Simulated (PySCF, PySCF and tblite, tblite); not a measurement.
# C₆H₇FN₂: a path driven as a shift of bonds, and NMR exchange, part 2 of 2

PySCF and tblite. Atoms count from 0. Earlier steps stand in the parts before.

## (12) Shieldings, end: CAM-B3LYP/pcSseg-1

What the job is given:

```
{"job": {"kind": "nmr", "xc": "CAM-B3LYP", "basis": "pcSseg-1", "pop": false}, "charge": 0, "multiplicity": 1}
C     -1.575737     1.146992     0.964230
C     -0.981190     0.211574     0.205595
C     -1.778313    -0.806925    -0.557080
C      0.473395     0.120081     0.069920
C      1.202559    -0.773282    -0.708549
N      2.507727    -0.486211    -0.521590
N      2.712917     0.527265     0.321298
C      1.505536     0.888934     0.674264
F      1.340174     1.884375     1.521840
H     -2.664909     1.184847     1.042732
H     -1.002311     1.890416     1.519221
H     -2.856048    -0.669386    -0.397885
H     -1.581418    -0.736858    -1.639900
H     -1.513911    -1.831435    -0.246451
H      0.877434    -1.574896    -1.367787
H      3.304358    -0.945736    -0.940846
```

Log:

```text
coarse grid: 14072 points
cycle   1  E = -441.7570791938  dE =  1.895e+00  |g| = 6.004e-01  |ddm| = 3.943e+00
cycle   2  E = -441.7563293736  dE =  7.498e-04  |g| = 6.815e-01  |ddm| = 1.182e+00
cycle   3  E = -441.8364467706  dE = -8.012e-02  |g| = 7.099e-02  |ddm| = 5.702e-01
cycle   4  E = -441.8372147459  dE = -7.680e-04  |g| = 3.580e-02  |ddm| = 8.912e-02
cycle   5  E = -441.8375073931  dE = -2.926e-04  |g| = 9.540e-03  |ddm| = 4.838e-02
cycle   6  E = -441.8375303489  dE = -2.296e-05  |g| = 4.234e-03  |ddm| = 1.387e-02
cycle   7  E = -441.8375343889  dE = -4.040e-06  |g| = 8.734e-04  |ddm| = 4.538e-03
final grid: 138440 points
cycle   8  E = -441.9117535947  dE = -3.156e-05  |g| = 4.817e-03  |ddm| = 2.660e-02
cycle   9  E = -441.9117523565  dE =  1.238e-06  |g| = 5.773e-03  |ddm| = 8.920e-03
cycle  10  E = -441.9117583938  dE = -6.037e-06  |g| = 7.024e-04  |ddm| = 4.703e-03
cycle  11  E = -441.9117585006  dE = -1.068e-07  |g| = 2.288e-04  |ddm| = 8.310e-04
cycle  12  E = -441.9117585123  dE = -1.167e-08  |g| = 1.017e-04  |ddm| = 3.652e-04
cycle  13  E = -441.9117585143  dE = -2.021e-09  |g| = 2.149e-05  |ddm| = 1.084e-04
cycle  14  E = -441.9117585144  dE = -1.502e-10  |g| = 8.940e-06  |ddm| = 3.318e-05
converged SCF energy = -441.9117585144

GIAO shielding tensors (ppm)
atom      isotropic    diamagn.    paramagn.     s11        s22        s33       span
  0 C       60.216     252.931    -192.715    -47.777     80.399    148.026    195.803
  1 C       39.598     256.361    -216.763    -87.599     46.398    159.994    247.594
  2 C      158.999     246.220     -87.221    140.437    152.646    183.913     43.476
  3 C       67.896     260.231    -192.335     12.483     44.699    146.508    134.025
  4 C       49.817     251.378    -201.561    -21.247     38.140    132.557    153.804
  5 N       69.287     330.303    -261.016    -35.586     96.731    146.718    182.304
  6 N      -43.627     328.854    -372.481   -257.915    -38.062    165.096    423.011
  7 C       10.149     244.880    -234.732    -64.422     37.416     57.452    121.874
  8 F      318.193     474.087    -155.895    218.668    333.046    402.865    184.197
  9 H       25.967      29.554      -3.587     23.519     24.371     30.010      6.491
 10 H       25.362      31.470      -6.108     21.594     24.604     29.886      8.292
 11 H       29.387      28.597       0.791     25.084     28.439     34.639      9.555
 12 H       29.331      29.661      -0.330     25.352     28.275     34.366      9.014
 13 H       29.356      29.644      -0.289     25.463     28.223     34.381      8.918
 14 H       24.246      32.340      -8.094     21.026     24.556     27.156      6.130
 15 H       23.271      31.806      -8.535     17.174     23.498     29.140     11.966
```

It took 28 s on 1 thread of AMD EPYC 9R14, shared host; peak memory 1 GiB.

In short: HOMO -7.74 eV, LUMO 0.66 eV; dipole 3.95 D.

## (13) The path in numbers

What the job is given:

```
{"job": {"smiles": "C=C(C)c1cn[nH]c1F", "charge": 0, "mult": 1, "motion": "shift", "what": "1,2-shift in an azole", "atoms": [15, 6, 5], "drives": [{"terms": [["d", [15, 6], 1], ["d", [15, 5], -1]], "neg": true, "n": 14}], "study": "path", "level": {"kind": "nmr", "xc": "CAM-B3LYP", "basis": "pcSseg-1"}, "fields": [200, 250, 800], "first": 3, "seed": 350, "refine": {"xc": "PBE0", "basis": "def2-SVP"}, "kind": "path"}, "charge": 0, "multiplicity": 1}
C     -1.470036     1.102897     0.998927
C     -0.982693     0.170896     0.184668
C     -1.870565    -0.766773    -0.577759
C      0.448143    -0.004799    -0.024670
C      1.099550    -0.944464    -0.860938
N      2.407604    -0.830248    -0.814270
N      2.658440     0.166850     0.035741
C      1.514183     0.682033     0.525344
F      1.574960     1.690722     1.393121
H     -2.530540     1.218912     1.142013
H     -0.840412     1.779578     1.548356
H     -2.914549    -0.571384    -0.349280
H     -1.717498    -0.645850    -1.649314
H     -1.641729    -1.799646    -0.319262
H      0.654307    -1.689952    -1.487327
H      3.603236     0.450171     0.243240
```

Log:

```text
stationary points (kcal/mol above the start)
  n  kind          group   xTB      DFT    lowest mode
  0  minimum      Cs       0.00     0.00      34.7
  1  saddle       C1      45.18    49.40   -1619.3
  2  minimum      Cs      -1.12    -4.21      32.6

GFN2-xTB energies: T/K, barrier G, reaction G (kcal/mol), k forward, k back (1/s)
 150.00    41.15    -1.08   6.88e-48   1.86e-49
 200.00    41.15    -1.07   8.93e-33   6.06e-34
 250.00    41.16    -1.06   1.09e-23   1.29e-24
 298.15    41.17    -1.05   8.31e-18    1.4e-18
 350.00    41.18    -1.04   2.84e-13   6.32e-14
 400.00    41.19    -1.04   5.22e-10   1.42e-10
 500.00    41.22    -1.02      2e-05   7.16e-06

PBE0-D3(BJ)/def2-SVP energies: T/K, barrier G, reaction G (kcal/mol), k forward, k back (1/s)
 150.00    44.97    -4.08    1.9e-53   2.13e-59
 200.00    44.97    -4.08   6.04e-37   2.12e-41
 250.00    44.97    -4.07   5.03e-27    1.4e-30
 298.15    44.98    -4.06   1.33e-20    1.4e-23
 350.00    44.99    -4.05   1.18e-15   3.47e-18
 400.00    45.00    -4.04   4.29e-12   2.65e-14
 500.00    45.04    -4.03    4.3e-07   7.46e-09

CAM-B3LYP/pcSseg-1 + D3(BJ) energies: T/K, barrier G, reaction G (kcal/mol), k forward, k back (1/s)
 150.00    45.38    -4.16   4.82e-54   4.18e-60
 200.00    45.38    -4.15   2.16e-37   6.25e-42
 250.00    45.38    -4.15   2.21e-27   5.26e-31
 298.15    45.39    -4.14   6.66e-21   6.17e-24
 350.00    45.40    -4.13   6.54e-16   1.73e-18
 400.00    45.41    -4.12   2.57e-12   1.44e-14
 500.00    45.45    -4.10   2.85e-07   4.58e-09
```

Barriers by level (kcal/mol; entropies in cal/(mol K)). Zero-point and thermal terms come from xTB in every row. ΔG‡ leaves symmetry out; the rate counts equivalent paths (a factor of 2); effective ΔG‡, where given, is the barrier that would give that rate by Eyring's equation alone:

```csv
level,ΔE‡,with zero-point,ΔH‡,ΔS‡,ΔG‡ (298 K),ΔE of reaction,k at 298 K (1/s),effective ΔG‡
GFN2-xTB,45.18,41.16,41.11,-0.2,41.17,-1.12,8.3e-18,40.75
PBE0-D3(BJ)/def2-SVP,48.99,44.98,44.93,-0.2,44.98,-4.13,1.3e-20,44.57
CAM-B3LYP/pcSseg-1 + D3(BJ),49.40,45.39,45.34,-0.2,45.39,-4.21,6.7e-21,44.98
```

Sites that the driver pairs across this motion, and where their lines would merge (no couplings; faster rotations or exchange between molecules can average them sooner):

```csv
nucleus,sites: shielding (ppm),proton frequency (MHz),spread (Hz),coalescence (K),lines at 298 K
¹⁵N,N5: -51.8; N5 (end): 69.3,800,9820,not given,–
¹⁵N,N6: 58.4; N6 (end): -43.6,800,8273,not given,–
¹⁹F,F8: 324.3; F8 (end): 318.2,800,4581,not given,–
¹³C,C4: 36.4; C4 (end): 49.8,800,2694,not given,–
¹³C,C7: 18.8; C7 (end): 10.1,800,1734,not given,–
¹³C,C3: 74.3; C3 (end): 67.9,800,1285,not given,–
¹³C,C0: 63.1; C0 (end): 60.2,800,570,not given,–
¹H,H15: 22.65; H15 (end): 23.27,800,499,not given,–
```

A dash: the driver gave no coalescence for this row (it judged the minor form too scarce).

Rows that set an atom against itself at the end compare its shielding in the two forms.

## (14) What came out

What follows sums up all 2 parts.

| quantity | value |
| --- | --- |
| barrier (CAM-B3LYP/pcSseg-1 + D3(BJ)) | ΔE‡ 49.4, ΔG‡(298 K) 45.4 kcal/mol |
| barrier (GFN2-xTB) | ΔE‡ 45.2 kcal/mol |
| rate at 298 K | 6.7e-21 s⁻¹ |
| end of the path | -4.2 kcal/mol from the start |

In words: The barrier is 49.4 kcal/mol at the DFT level (xTB: 45.2); with thermal terms and the count of paths the DFT value gives a rate of 6.7e-21 s⁻¹ at 298 K. An error of 1.4 kcal/mol changes that rate tenfold. The moving atom is hydrogen and the barrier is narrow, so tunnelling, which is left out, should speed the exchange.
